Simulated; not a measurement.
# BLYP/STO-3G run of RbBr (SMILES [Br][Rb])

Aim: the energy change on altering one bond length of RbBr at BLYP/STO-3G, from 2 runs. 

Program for the calculation: unnamed code.

9 further runs of the same task are left out: 7 that didn't finish, 2 set aside as unsound or not needed.

**1. The structure to begin with**

RbBr: 2 atoms, total charge 0, spin state singlet. SMILES: `[Br][Rb]`. Geometry: the measured bond length.

Bond lengths: Br1–Rb2 2.945 Å.

**2. A single-point energy at BLYP/STO-3G**

job.yaml reads:

```yaml
crystal:
  periodic: [false, false, false]
  atoms:
    - {symbol: Br, position_ang: [0.000000, 0.000000, 0.000000]}
    - {symbol: Rb, position_ang: [0.000000, 0.000000, 2.944744]}
basis:
  gaussian: {orbitals: STO-3G}
hamiltonian: {xc: {name: BLYP}}
accuracy: high
```

Run with:

```console
$ dft run job.yaml --threads 1 --pin off --max-ram 2610MiB --events-out events.jsonl --progress --plain --runs-dir runs
```

The log of the run:

```text
Warning: RAYON_NUM_THREADS=1 ignored (pool sized by the plan → 1); use --threads N
Functional definition: BLYP
  name "BLYP"
  parameter beta = 0.0042
  parameter a = 0.04918
  parameter b = 0.132
  parameter c = 0.2533
  parameter d = 0.349
  exchange = b88_x(beta = beta)
  correlation = lyp_c(a = a, b = b, c = c, d = d)
503 factors; integrals over basis functions are off by at most 4.5e-9 eV
mean field evaluation 1: about -148434.6712 eV, gradient 1.0e1 eV
mean field evaluation 2: about -148426.4701 eV, gradient 3.5e1 eV
mean field evaluation 4: about -148435.7600 eV, gradient 8.6e-1 eV
mean field evaluation 8: about -148435.7517 eV, gradient 2.7e-3 eV
mean field evaluation 16: about -148435.7517 eV, gradient 5.4e-9 eV
mean field -148435.75167392 eV, -5454.9132606504 hartree, gradient 2.0e-8 eV, S^2 0.000000; 0 other end points of the search recorded, 0 dependent functions left out
reference -148435.75171054 eV, -5454.9132619961 hartree; 36, 36 occupied and 4, 4 virtual orbitals, 503 factors
Total energy: -148435.75171054 eV, -5454.9132619961 hartree
```

Run time: 2.3 s. Hardware: 1 thread of Arm Neoverse V1, shared host; peak memory 0.12 GiB.

**3. The distorted shape, same level**

in.yaml reads:

```yaml
crystal:
  periodic: [false, false, false]
  atoms:
    - {symbol: Br, position_ang: [0.000000, 0.000000, -0.736156]}
    - {symbol: Rb, position_ang: [0.000000, 0.000000, 2.944744]}
basis:
  gaussian:
    orbitals: STO-3G
hamiltonian:
  xc: {name: BLYP}
accuracy: high
```

Run with:

```console
$ dft run in.yaml --threads 1 --pin off --max-ram 2610MiB --events-out events.jsonl --progress --plain --runs-dir runs
```

The log of the run:

```text
Warning: RAYON_NUM_THREADS=1 ignored (pool sized by the plan → 1); use --threads N
Functional definition: BLYP
  name "BLYP"
  parameter beta = 0.0042
  parameter a = 0.04918
  parameter b = 0.132
  parameter c = 0.2533
  parameter d = 0.349
  exchange = b88_x(beta = beta)
  correlation = lyp_c(a = a, b = b, c = c, d = d)
484 factors; integrals over basis functions are off by at most 6.3e-9 eV
mean field evaluation 1: about -148433.1486 eV, gradient 9.8e0 eV
mean field evaluation 2: about -148408.0891 eV, gradient 4.3e1 eV
mean field evaluation 4: about -148434.5954 eV, gradient 1.2e0 eV
mean field evaluation 8: about -148434.6071 eV, gradient 1.3e-1 eV
mean field evaluation 16: about -148434.6073 eV, gradient 6.3e-5 eV
mean field -148434.60731417 eV, -5454.8712062052 hartree, gradient 2.9e-8 eV, S^2 0.000000; 0 other end points of the search recorded, 0 dependent functions left out
reference -148434.60735312 eV, -5454.8712076365 hartree; 36, 36 occupied and 4, 4 virtual orbitals, 484 factors
Total energy: -148434.60735312 eV, -5454.8712076365 hartree
```

Run time: 2.3 s. Hardware: 1 thread of Arm Neoverse V1, shared host; peak memory 0.12 GiB.

**4. Outcome**

At BLYP/STO-3G:

| quantity | value |
| --- | --- |
| first shape: total energy | -5454.91326 Eh |
| distorted shape: total energy | -5454.87121 Eh |
| energy change with the Br1–Rb2 bond stretched from 2.945 to 3.681 Å | 1.144 eV |

What this shows: With the Br1–Rb2 bond stretched from 2.945 to 3.681 Å the energy rises by 1.14 eV (26 kcal/mol). The first shape isn't relaxed at this level, so the change isn't measured from a minimum. The minimal basis adds a large error of its own. Relativity is left out (first shape) although the molecule holds a heavy atom. Relativity is left out (distorted shape) although the molecule holds a heavy atom.
